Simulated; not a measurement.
# Te2P3: structure types compared, part 2 of 4

2 trial structures of Te2P3 are relaxed, then compared.

DFT PBE, scalar-relativistic, plane waves, PAW. Earlier steps stand in the parts before.

### 3 A loose first relaxation (candidate A)

input.yaml, as its differences from that of step 2:

```diff
@@ -24 +24,6 @@
   eigenvalues: true
+relax:
+  adjacent_minimum: "off"
+  f_tol: 0.04
+  max_steps: 70
+  cell: { stress_tol: 0.4 }
```

Run with:

```console
dft run input.yaml --threads 1 --pin off --max-ram 2560MiB --backend cpu --events-out ev --progress --plain --runs-dir out
```

Log:

```text
Warning: RAYON_NUM_THREADS=1 ignored (pool sized by the plan → 1); use --threads N
Engine: dft, x86_64-unknown-linux-gnu
Pseudopotentials: kind: paw
Pseudopotential: Te, paw, valence charge 16, recommended cutoff 420 eV (normal), Te.paw
Pseudopotential: P, paw, valence charge 5, recommended cutoff 420 eV (normal), P.paw
Functional definition: PBE
  parameter kappa = 0.804
  parameter beta = 0.06672455060314922
  exchange = pbe_x(kappa = kappa, mu = beta*pi^2/3)
  correlation = pbe_c(beta = beta)
Crystal: 5 atoms, lattice volume = 114.877 Å³
Basis set: ecut = 420 eV, 2273 PW (Γ), exchange–correlation on 60×60×96 points (8 copies of the dense FFT grid, shifted against one another)
Bands: 29, of which v1, the nominal top of the filled ones, is band 24 counted from 1 (23 counted from 0)
Symmetry: 12 space group operations
Space group: P-3m1 (ITA 164), of the structure as read, at distance tolerance 4.9e-5 Å
k-points: 24 of 144
Non-local potential: Te, projectors of the file, l = 0: 2, l = 1: 2, l = 2: 2, l = 3: 2
Non-local potential: P, projectors of the file, l = 0: 2, l = 1: 2, l = 2: 2
PAW form: soft (Blöchl's): semilocal exchange-correlation on the pseudo side does not see the compensation charge
PAW one-centre angular grid: Te, 590 points (default); XC on 64 Gauss nodes
PAW one-centre angular grid: P, 110 points (default); XC on 64 Gauss nodes
Initial density: superposition of atomic densities (neutral atoms: chi_scale 0, normalization atom), corrected by the library's trained network
Initial wavefunctions: pseudopotential atomic-orbital guess
Functional: x = pbe(κ = 0.804, μ = 0.2195149727645171), c = pbe(β = 0.06672455060314922)
SCF iter   1: F=—  HF=-16223.084277 eV  |F-HF|=—  |Δ(HF+E_count)|=         —  Δρ=4.06e-3  dr2=3.44e-2  ethr=1.77e-3  ⟨swp⟩=7.8  Hψ=3440  notcnv=0
preconditioner: auto → LDOS  [metal: Δε(μ)=0.064 eV  Ē_g=7.901 eV  σ=0.100 eV  W_gap=0.35  n_scr=22 (ndim 8)  ℏωp=18.0 eV  f_vac=0.015  D(μ)=2.85/eV (n_scr^D=22)  β→1.0]
SCF iter   2: F=—  HF=-16223.078095 eV  |F-HF|=—  |Δ(HF+E_count)|=   6.18e-3  Δρ=1.53e-3  dr2=4.72e-3  ethr=7.31e-5  ⟨swp⟩=2.0  Hψ=1232  notcnv=0  defer=1
SCF iter   3: F=—  HF=-16223.077468 eV  |F-HF|=—  |Δ(HF+E_count)|=   6.27e-4  Δρ=6.22e-4  dr2=1.00e-3  ethr=1.00e-5  ⟨swp⟩=3.0  Hψ=1491  notcnv=0  defer=1
SCF iter   4: F=—  HF=-16223.077234 eV  |F-HF|=—  |Δ(HF+E_count)|=   2.34e-4  Δρ=1.07e-4  dr2=1.73e-5  ethr=2.13e-6  ⟨swp⟩=2.0  Hψ=1153  notcnv=0  defer=1
SCF iter   5: F=—  HF=-16223.077250 eV  |F-HF|=—  |Δ(HF+E_count)|=   1.63e-5  Δρ=3.51e-5  dr2=1.26e-6  ethr=3.68e-8  ⟨swp⟩=2.1  Hψ=1173  notcnv=0  defer=1
SCF iter   6: F=-16223.077252 eV  HF=-16223.077252 eV  |F-HF|=2.34e-7  |Δ(HF+E_count)|=   1.65e-6  Δρ=9.27e-6  dr2=7.76e-8  ethr=2.13e-10  ⟨swp⟩=11.0  Hψ=3597  notcnv=0
SCF 1 converged in 6 iterations: F = -16223.077252 eV  dr2 = 7.76e-8
relax step   1: F+E_penalty+E_count = -16223.07725209 eV  Δ(F+E_penalty+E_count) = +0.000e0 eV  max|allowed force component| = 9.161e-1 eV/Å  Δτ_max = 0.0000 Å  P = +2.913 GPa  Ω = 114.877 Å³  (6 SCF iters, dr2 threshold 1.00e-7 eV, accepted)
Crystal: 5 atoms, lattice volume = 118.915 Å³
Basis set: ecut = 420 eV, 2333 PW (Γ), exchange–correlation on 60×60×96 points (8 copies of the dense FFT grid, shifted against one another)
Initial density: handed on by an earlier stage of this run
Initial wavefunctions: those handed on with the density
iter 1 solved again at ethr=2.04e-4 eV; its pass at ethr=3.10e-3 eV (dr2=9.58e-2 eV) is discarded
SCF iter   1: F=—  HF=-16223.259171 eV  |F-HF|=—  |Δ(HF+E_count)|=         —  Δρ=7.04e-3  dr2=9.87e-2  ethr=2.04e-4  ⟨swp⟩=2.0  Hψ=4228  notcnv=0
preconditioner: auto → LDOS  [metal: Δε(μ)=0.023 eV  Ē_g=7.587 eV  σ=0.100 eV  W_gap=0.13  n_scr=22 (ndim 8)  ℏωp=17.7 eV  f_vac=0.024  D(μ)=3.79/eV (n_scr^D=22)  β→1.0]
SCF iter   2: F=—  HF=-16223.247417 eV  |F-HF|=—  |Δ(HF+E_count)|=   1.18e-2  Δρ=2.32e-3  dr2=1.11e-2  ethr=2.04e-4  ⟨swp⟩=2.3  Hψ=1169  notcnv=0
SCF iter   3: F=—  HF=-16223.247432 eV  |F-HF|=—  |Δ(HF+E_count)|=   1.53e-5  Δρ=1.60e-3  dr2=4.85e-3  ethr=2.36e-5  ⟨swp⟩=2.1  Hψ=1384  notcnv=0
SCF iter   4: F=—  HF=-16223.246182 eV  |F-HF|=—  |Δ(HF+E_count)|=   1.25e-3  Δρ=4.84e-4  dr2=4.93e-4  ethr=1.03e-5  ⟨swp⟩=2.0  Hψ=1150  notcnv=0
SCF iter   5: F=—  HF=-16223.246098 eV  |F-HF|=—  |Δ(HF+E_count)|=   8.35e-5  Δρ=1.35e-4  dr2=5.28e-5  ethr=1.05e-6  ⟨swp⟩=2.6  Hψ=1260  notcnv=0
SCF iter   6: F=—  HF=-16223.246088 eV  |F-HF|=—  |Δ(HF+E_count)|=   1.05e-5  Δρ=3.53e-5  dr2=2.14e-6  ethr=1.12e-7  ⟨swp⟩=2.1  Hψ=964  notcnv=0
SCF iter   7: F=-16223.246087 eV  HF=-16223.246087 eV  |F-HF|=4.94e-8  |Δ(HF+E_count)|=   3.51e-7  Δρ=4.99e-6  dr2=1.17e-7  ethr=1.06e-9  ⟨swp⟩=8.8  Hψ=3429  notcnv=0
SCF 2 converged in 7 iterations: F = -16223.246087 eV  dr2 = 1.17e-7
relax step   2: F+E_penalty+E_count = -16223.24608741 eV  Δ(F+E_penalty+E_count) = -1.688e-1 eV  max|allowed force component| = 5.625e-2 eV/Å  Δτ_max = 0.1947 Å  P = -1.085 GPa  Ω = 118.915 Å³  energy of the carried Pulay correction = -7.060e-4 eV  (7 SCF iters, dr2 threshold 5.00e-7 eV, accepted)
Crystal: 5 atoms, lattice volume = 117.688 Å³
Basis set: ecut = 420 eV, 2297 PW (Γ), exchange–correlation on 60×60×96 points (8 copies of the dense FFT grid, shifted against one another)
iter 1 solved again at ethr=4.83e-6 eV; its pass at ethr=3.10e-3 eV (dr2=2.27e-3 eV) is discarded
SCF iter   1: F=—  HF=-16223.273535 eV  |F-HF|=—  |Δ(HF+E_count)|=         —  Δρ=1.07e-3  dr2=2.21e-3  ethr=4.83e-6  ⟨swp⟩=2.5  Hψ=4210  notcnv=0
preconditioner: auto → LDOS  [metal: Δε(μ)=0.042 eV  Ē_g=7.657 eV  σ=0.100 eV  W_gap=0.23  n_scr=22 (ndim 8)  ℏωp=17.8 eV  f_vac=0.019  D(μ)=3.51/eV (n_scr^D=22)  β→1.0]
SCF iter   2: F=—  HF=-16223.273234 eV  |F-HF|=—  |Δ(HF+E_count)|=   3.00e-4  Δρ=2.48e-4  dr2=8.29e-5  ethr=4.70e-6  ⟨swp⟩=2.0  Hψ=909  notcnv=0
SCF iter   3: F=—  HF=-16223.273296 eV  |F-HF|=—  |Δ(HF+E_count)|=   6.14e-5  Δρ=1.02e-4  dr2=2.48e-5  ethr=1.76e-7  ⟨swp⟩=2.0  Hψ=1011  notcnv=0
SCF iter   4: F=—  HF=-16223.273291 eV  |F-HF|=—  |Δ(HF+E_count)|=   4.81e-6  Δρ=3.06e-5  dr2=1.78e-6  ethr=5.27e-8  ⟨swp⟩=2.0  Hψ=956  notcnv=0
SCF iter   5: F=-16223.273291 eV  HF=-16223.273291 eV  |F-HF|=3.72e-8  |Δ(HF+E_count)|=   7.81e-8  Δρ=8.93e-6  dr2=1.28e-7  ethr=1.06e-9  ⟨swp⟩=7.9  Hψ=3266  notcnv=0
SCF 3 converged in 5 iterations: F = -16223.273291 eV  dr2 = 1.28e-7
relax step   3: F+E_penalty+E_count = -16223.27329099 eV  Δ(F+E_penalty+E_count) = -2.720e-2 eV  max|allowed force component| = 1.101e-1 eV/Å  Δτ_max = 0.0296 Å  P = -0.467 GPa  Ω = 117.688 Å³  energy of the carried Pulay correction = -4.939e-4 eV  (5 SCF iters, dr2 threshold 5.00e-7 eV, accepted)
[... from here on, the SCF cycles and remarks between the steps are left out ...]
relax step   4: F+E_penalty+E_count = -16223.34974140 eV  Δ(F+E_penalty+E_count) = -7.645e-2 eV  max|allowed force component| = 2.738e-1 eV/Å  Δτ_max = 0.0433 Å  P = -0.534 GPa  Ω = 117.462 Å³  energy of the carried Pulay correction = -4.548e-4 eV  (6 SCF iters, dr2 threshold 5.00e-7 eV, accepted)
relax step   5: F+E_penalty+E_count = -16223.68991309 eV  Δ(F+E_penalty+E_count) = -3.402e-1 eV  max|allowed force component| = 2.937e-1 eV/Å  Δτ_max = 0.0854 Å  P = -0.308 GPa  Ω = 115.956 Å³  energy of the carried Pulay correction = -1.909e-4 eV  (6 SCF iters, dr2 threshold 5.00e-7 eV, accepted)
relax step   6: F+E_penalty+E_count = -16224.08700255 eV  Δ(F+E_penalty+E_count) = -3.971e-1 eV  max|allowed force component| = 3.605e-1 eV/Å  Δτ_max = 0.0859 Å  P = +0.134 GPa  Ω = 114.087 Å³  energy of the carried Pulay correction = +1.411e-4 eV  (7 SCF iters, dr2 threshold 5.00e-7 eV, accepted)
relax step   7: F+E_penalty+E_count = -16224.42784046 eV  Δ(F+E_penalty+E_count) = -3.408e-1 eV  max|allowed force component| = 2.788e-1 eV/Å  Δτ_max = 0.0810 Å  P = +0.154 GPa  Ω = 112.964 Å³  energy of the carried Pulay correction = +3.433e-4 eV  (6 SCF iters, dr2 threshold 5.00e-7 eV, accepted)
relax step   8: F+E_penalty+E_count = -16224.70656433 eV  Δ(F+E_penalty+E_count) = -2.787e-1 eV  max|allowed force component| = 3.933e-1 eV/Å  Δτ_max = 0.0974 Å  P = +0.238 GPa  Ω = 110.675 Å³  energy of the carried Pulay correction = +7.616e-4 eV  (7 SCF iters, dr2 threshold 5.00e-7 eV, accepted)
relax step   9: F+E_penalty+E_count = -16224.95763963 eV  Δ(F+E_penalty+E_count) = -2.511e-1 eV  max|allowed force component| = 5.363e-1 eV/Å  Δτ_max = 0.1679 Å  P = +1.369 GPa  Ω = 107.439 Å³  energy of the carried Pulay correction = +1.368e-3 eV  (7 SCF iters, dr2 threshold 5.00e-7 eV, accepted)
relax step  10: F+E_penalty+E_count = -16224.88442950 eV  Δ(F+E_penalty+E_count) = +7.321e-2 eV  max|allowed force component| = 1.046e0 eV/Å  Δτ_max = 0.1544 Å  P = +3.931 GPa  Ω = 105.876 Å³  energy of the carried Pulay correction = +1.667e-3 eV  (7 SCF iters, dr2 threshold 5.00e-7 eV, rejected (line search))
relax step  11: F+E_penalty+E_count = -16225.04017913 eV  Δ(F+E_penalty+E_count) = -8.254e-2 eV  max|allowed force component| = 1.260e-1 eV/Å  Δτ_max = 0.0546 Å  P = +0.265 GPa  Ω = 109.202 Å³  energy of the carried Pulay correction = +1.035e-3 eV  (8 SCF iters, accepted)
relax step  12: F+E_penalty+E_count = -16225.07135645 eV  Δ(F+E_penalty+E_count) = -3.118e-2 eV  max|allowed force component| = 9.472e-2 eV/Å  Δτ_max = 0.0322 Å  P = +0.085 GPa  Ω = 109.609 Å³  energy of the carried Pulay correction = +9.593e-4 eV  (6 SCF iters, dr2 threshold 5.00e-7 eV, accepted)
relax step  13: F+E_penalty+E_count = -16225.09265907 eV  Δ(F+E_penalty+E_count) = -2.130e-2 eV  max|allowed force component| = 5.868e-2 eV/Å  Δτ_max = 0.0349 Å  P = +0.269 GPa  Ω = 109.255 Å³  energy of the carried Pulay correction = +1.025e-3 eV  (6 SCF iters, dr2 threshold 5.00e-7 eV, accepted)
relax step  14: F+E_penalty+E_count = -16225.09050182 eV  Δ(F+E_penalty+E_count) = +2.157e-3 eV  max|allowed force component| = 2.474e-1 eV/Å  Δτ_max = 0.0343 Å  P = -0.163 GPa  Ω = 108.520 Å³  energy of the carried Pulay correction = +1.163e-3 eV  (6 SCF iters, dr2 threshold 5.00e-7 eV, rejected (line search))
relax step  15: F+E_penalty+E_count = -16225.10516722 eV  Δ(F+E_penalty+E_count) = -1.251e-2 eV  max|allowed force component| = 1.964e-1 eV/Å  Δτ_max = 0.0060 Å  P = -0.586 GPa  Ω = 108.937 Å³  energy of the carried Pulay correction = +1.085e-3 eV  (8 SCF iters, accepted)
relax step  16: F+E_penalty+E_count = -16225.10998447 eV  Δ(F+E_penalty+E_count) = -4.817e-3 eV  max|allowed force component| = 2.581e-2 eV/Å  Δτ_max = 0.0121 Å  P = +0.329 GPa  Ω = 107.869 Å³  energy of the carried Pulay correction = +1.286e-3 eV  (5 SCF iters, dr2 threshold 5.00e-7 eV, accepted)
relax step  17: F+E_penalty+E_count = -16225.42715408 eV  Δ(F+E_penalty+E_count) = -3.172e-1 eV  max|allowed force component| = 2.436e-2 eV/Å  Δτ_max = 0.0000 Å  P = +3.446 GPa  Ω = 107.869 Å³  stress off target by 8.98e0 GPa  SCF on the basis re-selected at this cell (its energy is not comparable with the rows above)  (6 SCF iters)
relax step  18: F+E_penalty+E_count = -16225.58003858 eV  Δ(F+E_penalty+E_count) = -1.529e-1 eV  max|allowed force component| = 1.768e-2 eV/Å  Δτ_max = 0.0155 Å  P = +2.775 GPa  Ω = 109.330 Å³  energy of the carried Pulay correction = -2.834e-4 eV  (6 SCF iters, dr2 threshold 5.00e-7 eV, accepted)
relax step  19: F+E_penalty+E_count = -16225.74395515 eV  Δ(F+E_penalty+E_count) = -1.639e-1 eV  max|allowed force component| = 5.477e-2 eV/Å  Δτ_max = 0.0255 Å  P = +1.788 GPa  Ω = 111.636 Å³  energy of the carried Pulay correction = -7.169e-4 eV  (5 SCF iters, dr2 threshold 5.00e-7 eV, accepted)
relax step  20: F+E_penalty+E_count = -16225.86274310 eV  Δ(F+E_penalty+E_count) = -1.188e-1 eV  max|allowed force component| = 1.687e-1 eV/Å  Δτ_max = 0.0322 Å  P = +1.643 GPa  Ω = 113.684 Å³  energy of the carried Pulay correction = -1.099e-3 eV  (6 SCF iters, dr2 threshold 5.00e-7 eV, accepted)
relax step  21: F+E_penalty+E_count = -16225.94909951 eV  Δ(F+E_penalty+E_count) = -8.636e-2 eV  max|allowed force component| = 8.977e-2 eV/Å  Δτ_max = 0.0126 Å  P = +1.708 GPa  Ω = 114.051 Å³  energy of the carried Pulay correction = -1.198e-3 eV  (6 SCF iters, dr2 threshold 5.00e-7 eV, accepted)
relax step  22: F+E_penalty+E_count = -16226.00169505 eV  Δ(F+E_penalty+E_count) = -5.260e-2 eV  max|allowed force component| = 1.755e-1 eV/Å  Δτ_max = 0.0538 Å  P = +0.657 GPa  Ω = 118.924 Å³  energy of the carried Pulay correction = -2.030e-3 eV  (6 SCF iters, dr2 threshold 5.00e-7 eV, accepted)
relax step  23: F+E_penalty+E_count = -16226.01960142 eV  Δ(F+E_penalty+E_count) = -1.791e-2 eV  max|allowed force component| = 4.529e-2 eV/Å  Δτ_max = 0.0139 Å  P = -0.348 GPa  Ω = 121.873 Å³  energy of the carried Pulay correction = -2.533e-3 eV  (6 SCF iters, dr2 threshold 5.00e-7 eV, accepted)
relax step  24: F+E_penalty+E_count = -16226.02061050 eV  Δ(F+E_penalty+E_count) = -1.009e-3 eV  max|allowed force component| = 4.087e-3 eV/Å  Δτ_max = 0.0018 Å  P = -0.007 GPa  Ω = 121.135 Å³  energy of the carried Pulay correction = -2.412e-3 eV  (6 SCF iters, dr2 threshold 5.00e-7 eV, accepted)
relax step  25: F+E_penalty+E_count = -16226.06036961 eV  Δ(F+E_penalty+E_count) = -3.976e-2 eV  max|allowed force component| = 5.102e-3 eV/Å  Δτ_max = 0.0000 Å  P = +0.471 GPa  Ω = 121.135 Å³  stress off target by 1.26e0 GPa  SCF on the basis re-selected at this cell (its energy is not comparable with the rows above)  (6 SCF iters)
relax step  26: F+E_penalty+E_count = -16226.07818458 eV  Δ(F+E_penalty+E_count) = -1.781e-2 eV  max|allowed force component| = 1.778e-2 eV/Å  Δτ_max = 0.0295 Å  P = +0.233 GPa  Ω = 124.372 Å³  energy of the carried Pulay correction = -5.514e-4 eV  (6 SCF iters, dr2 threshold 5.00e-7 eV, accepted)
relax step  27: F+E_penalty+E_count = -16226.08245210 eV  Δ(F+E_penalty+E_count) = -4.268e-3 eV  max|allowed force component| = 7.778e-2 eV/Å  Δτ_max = 0.0201 Å  P = +0.019 GPa  Ω = 126.844 Å³  energy of the carried Pulay correction = -1.073e-3 eV  (5 SCF iters, dr2 threshold 5.00e-7 eV, accepted)
relax step  28: F+E_penalty+E_count = -16226.08295671 eV  Δ(F+E_penalty+E_count) = -5.046e-4 eV  max|allowed force component| = 2.329e-3 eV/Å  Δτ_max = 0.0083 Å  P = +0.028 GPa  Ω = 127.845 Å³  energy of the carried Pulay correction = -1.311e-3 eV  (5 SCF iters, dr2 threshold 3.78e-7 eV, accepted)
Basis set: ecut = 420 eV, 2457 PW (Γ), exchange–correlation on 48×48×160 points (8 copies of the dense FFT grid, shifted against one another)
iter 1 solved again at ethr=5.61e-7 eV; its pass at ethr=3.10e-3 eV (dr2=2.64e-4 eV) is discarded
SCF iter   1: F=—  HF=-16226.083408 eV  |F-HF|=—  |Δ(HF+E_count)|=         —  Δρ=2.35e-4  dr2=2.04e-6  ethr=5.61e-7  ⟨swp⟩=4.0  Hψ=5374  notcnv=0
preconditioner: auto → LDOS  [metal: Δε(μ)=0.056 eV  Ē_g=8.226 eV  σ=0.100 eV  W_gap=0.31  n_scr=26 (ndim 8)  ℏωp=17.1 eV  f_vac=0.016  D(μ)=1.94/eV (n_scr^D=6)  β→1.0]
SCF iter   2: F=—  HF=-16226.084563 eV  |F-HF|=—  |Δ(HF+E_count)|=   1.16e-3  Δρ=1.27e-5  dr2=2.14e-7  ethr=4.34e-9  ⟨swp⟩=2.9  Hψ=1397  notcnv=0
SCF iter   3: F=—  HF=-16226.084563 eV  |F-HF|=—  |Δ(HF+E_count)|=   1.48e-7  Δρ=5.88e-6  dr2=1.02e-7  ethr=4.56e-10  ⟨swp⟩=2.4  Hψ=1290  notcnv=0
SCF iter   4: F=—  HF=-16226.084563 eV  |F-HF|=—  |Δ(HF+E_count)|=   8.94e-8  Δρ=1.60e-6  dr2=1.11e-8  ethr=2.16e-10  ⟨swp⟩=3.0  Hψ=1359  notcnv=0
SCF iter   5: F=-16226.084563 eV  HF=-16226.084563 eV  |F-HF|=2.18e-10  |Δ(HF+E_count)|=   2.32e-9  Δρ=6.94e-7  dr2=1.38e-9  ethr=6.81e-12  ⟨swp⟩=7.8  Hψ=3258  notcnv=0
SCF 29 converged in 5 iterations: F = -16226.084563 eV  dr2 = 1.38e-9
relax step  29: F+E_penalty+E_count = -16226.08456341 eV  Δ(F+E_penalty+E_count) = -1.607e-3 eV  max|allowed force component| = 2.230e-3 eV/Å  Δτ_max = 0.0000 Å  P = +0.027 GPa  Ω = 127.845 Å³  stress off target by 5.91e-2 GPa  SCF on the basis re-selected at this cell (its energy is not comparable with the rows above)  (5 SCF iters)
basis re-selected at this cell: Δ(F+E_penalty+E_count) = -1.607e-3 eV, ΔP = -0.000 GPa vs the last step (what re-selecting the basis moved, of the pressure what is left beyond the Pulay correction that the steps carried, after the strain that the cell walked since its last selection, with what the two solves' SCF thresholds leave and, on support functions, any second-order correction that the steps lacked; it is no measure of the basis error at this ecutwfc). The dense FFT grid was sized anew with the basis: this SCF ran on 24×24×80 points, the steps before it on 24×24×75, so part of this shift can come from that change (see relax.cell in the input reference). This SCF's stress stands 5.91e-2 GPa from its target on what of the cell is left free (relax.cell.stress_tol is 4.00e-1 GPa) and its largest allowed force component is 2.23e-3 eV/Å (relax.f_tol is 4.00e-2 eV/Å): within both
SCF converged after 5 iterations
Free energy (F): -16226.084563 eV
Harris-Foulkes:  -16226.084563 eV  (|F-HF|=2.18e-10)
Internal energy: -16226.074853 eV  (E = F + TS)
E sigma→0 (E₀):  -16226.079708 eV
Entropy (-TS):   -0.009710 eV (-1.942 meV/atom)
Fermi energy:    8.293567 eV
--- Per-component energies (eV) ---
  E_band       = -537.927162
  E_kinetic    = 567.062812
  E_local      = -4550.123868  (includes V_loc(G=0)·N_el)
  E_nonlocal   = -519.558991
  E_hartree    = 2567.119923
  E_xc         = -430.722738
  E_vxc        = -387.581623  (∫ρ·V_xc dr)
  E_paw        = -11032.218666  (= ΣΔE_a)
  E_vpaw       = -781.964392  (= ΣTr[D̂ρ^β])
  E_aug_tail   = -0.000349  (compensation charges beyond the density's cutoff)
  E_ewald      = -2827.632976
  E_smearing   = -0.009710  (= −TS)
  E_closure    = 0.000000  (closes the sum)
  Σ components = -16226.084563   (vs F -16226.084563, Δ=0.00e0)
--- Forces (eV/Å), atoms counted from 1 ---
  atom   1  Te     0.00000000    -0.00000000     0.00193094
  atom   2  Te    -0.00000000     0.00000000    -0.00193094
  atom   3  P      0.00000000     0.00000000     0.00000000
  atom   4  P      0.00000000    -0.00000000     0.00223025
  atom   5  P     -0.00000000     0.00000000    -0.00223025
  max |Σ_I F_I| component: 9.32e-18 eV/Å
--- Stress (GPa, compression-positive) ---
        0.011471      -0.000000      -0.000000
       -0.000000       0.011471       0.000000
       -0.000000       0.000000       0.059088
  P = ⅓ Tr σ = 0.0273 GPa (0.273 kbar)
--- Band table (eV; the first three rows and the last of 24) ---
  k-point 0: bands = ["-29.3810", "-29.3810", "-29.3808", "-29.3808", "-29.3617", "-29.3602", "-29.3564", "-29.3564", "-29.3555", "-29.3555", "-7.0961", "-6.3603", "-4.9719", "-0.7973", "0.8515", "4.2425", "5.8533", "5.8533", "6.4855", "6.7121", "6.7121", "8.5735", "8.5768", "8.5768", "8.8012", "9.9006", "9.9006", "10.5364", "10.5364"]
  k-point 1: bands = ["-29.3810", "-29.3810", "-29.3808", "-29.3808", "-29.3617", "-29.3602", "-29.3564", "-29.3564", "-29.3555", "-29.3555", "-7.0950", "-6.3639", "-4.9667", "-0.8368", "0.9421", "4.0449", "5.8533", "5.8533", "6.7122", "6.7122", "6.8401", "8.3240", "8.5759", "8.5759", "8.7972", "9.9013", "9.9013", "10.5372", "10.5372"]
  k-point 2: bands = ["-29.3810", "-29.3810", "-29.3808", "-29.3808", "-29.3617", "-29.3602", "-29.3564", "-29.3564", "-29.3555", "-29.3555", "-7.0938", "-6.3675", "-4.9614", "-0.8736", "1.0346", "3.8673", "5.8532", "5.8532", "6.7124", "6.7124", "7.3551", "7.8904", "8.5751", "8.5751", "8.7958", "9.9021", "9.9021", "10.5380", "10.5380"]
  k-point 23: bands = ["-29.3713", "-29.3708", "-29.3697", "-29.3697", "-29.3625", "-29.3613", "-29.3613", "-29.3603", "-29.3495", "-29.3495", "-3.0278", "-3.0278", "-3.0054", "-2.7441", "-2.7441", "1.9693", "2.1781", "2.4585", "2.4585", "4.8756", "4.8756", "5.7835", "5.7835", "6.3433", "9.4302", "9.9259", "9.9259", "10.1561", "12.3433"]
--- Relaxed structure (26 steps of the walk, 24 accepted, 3 SCFs on fresh bases) ---
  F+E_penalty+E_count = -16226.08456341 eV   max|allowed force component| = 2.230e-3 eV/Å   (the final SCF, on the basis selected at the relaxed cell)
  cell:  # Å, volume = 127.8448 Å³
    - [3.537605005980367, 1.1261493244149126e-32, 1.7147568223354213e-16]
    - [-1.7688025029901835, 3.063655803733999, -8.573784111677104e-17]
    - [2.6678830763632414e-16, 2.2065224398318892e-32, 11.795968605437507]
  atoms:
    - { symbol: Te, position: [0.33333333333333326, 0.6666666666666665, 0.15061486136913324] }
    - { symbol: Te, position: [0.6666666666666665, 0.33333333333333326, 0.8493851386308666] }
    - { symbol: P, position: [8.3100086352809e-34, 3.8790567857021865e-34, 7.093230340120882e-19] }
    - { symbol: P, position: [0.33333333333333326, 0.6666666666666665, 0.5490881525513914] }
    - { symbol: P, position: [0.6666666666666666, 0.33333333333333326, 0.45091184744860846] }
```

It took 3.1 min on 1 thread of AMD EPYC 7R43 (Zen 3), shared host; peak memory 0.45 GiB.

Relaxation path:

| step | energy from step 1 (eV/cell) | largest force component (eV/Å) | pressure (GPa) | volume (Å³) |
| --- | --- | --- | --- | --- |
| 1 | 0.0000 | 0.9161 | 2.91 | 114.88 |
| 2 | -0.1688 | 0.0563 | -1.09 | 118.92 |
| 3 | -0.1960 | 0.1101 | -0.47 | 117.69 |
| 4 | -0.2725 | 0.2738 | -0.53 | 117.46 |
| 5 | -0.6127 | 0.2937 | -0.31 | 115.96 |
| 6 | -1.0098 | 0.3605 | 0.13 | 114.09 |
| 7 | -1.3506 | 0.2788 | 0.15 | 112.96 |
| 8 | -1.6293 | 0.3933 | 0.24 | 110.68 |
| 9 | -1.8804 | 0.5363 | 1.37 | 107.44 |
| 10 | -1.8072 | 1.0457 | 3.93 | 105.88 |
| 11 | -1.9629 | 0.1260 | 0.26 | 109.20 |
| 12 | -1.9941 | 0.0947 | 0.08 | 109.61 |
| 13 | -2.0154 | 0.0587 | 0.27 | 109.26 |
| 14 | -2.0132 | 0.2474 | -0.16 | 108.52 |
| 15 | -2.0279 | 0.1964 | -0.59 | 108.94 |
| 16 | -2.0327 | 0.0258 | 0.33 | 107.87 |
| 17 | -2.3499 | 0.0244 | 3.45 | 107.87 |
| 18 | -2.5028 | 0.0177 | 2.78 | 109.33 |
| 19 | -2.6667 | 0.0548 | 1.79 | 111.64 |
| 20 | -2.7855 | 0.1687 | 1.64 | 113.68 |
| 21 | -2.8718 | 0.0898 | 1.71 | 114.05 |
| 22 | -2.9244 | 0.1755 | 0.66 | 118.92 |
| 23 | -2.9423 | 0.0453 | -0.35 | 121.87 |
| 24 | -2.9434 | 0.0041 | -0.01 | 121.13 |
| 25 | -2.9831 | 0.0051 | 0.47 | 121.13 |
| 26 | -3.0009 | 0.0178 | 0.23 | 124.37 |
| 27 | -3.0052 | 0.0778 | 0.02 | 126.84 |
| 28 | -3.0057 | 0.0023 | 0.03 | 127.84 |
| 29 | -3.0073 | 0.0022 | 0.03 | 127.84 |

Step 1 is the start. Steps 17, 25, 29 each repeat the geometry before them on a plane-wave basis chosen anew, so the energy can jump there without any move. Steps 10, 14 were tried and not accepted.

|  | before | after | change |
| --- | --- | --- | --- |
| a (Å) | 4.401 | 3.538 | -19.6 % |
| b (Å) | 4.401 | 3.538 | -19.6 % |
| c (Å) | 6.848 | 11.796 | +72.3 % |
| volume (Å³/atom) | 22.98 | 25.57 | +11.3 % |
| shortest distance (Å) | 2.650 | 2.348 | -11.4 % |
| space group (0.01 Å) | P-3m1 | P-3m1 | same |

The end holds layers, chains or molecules that no bond joins, and this functional has no dispersion term, so the space between them comes out too large.

The run keeps the 12 symmetry operations of the start, so it could not have lowered the symmetry.

[end of part 2 of 4]
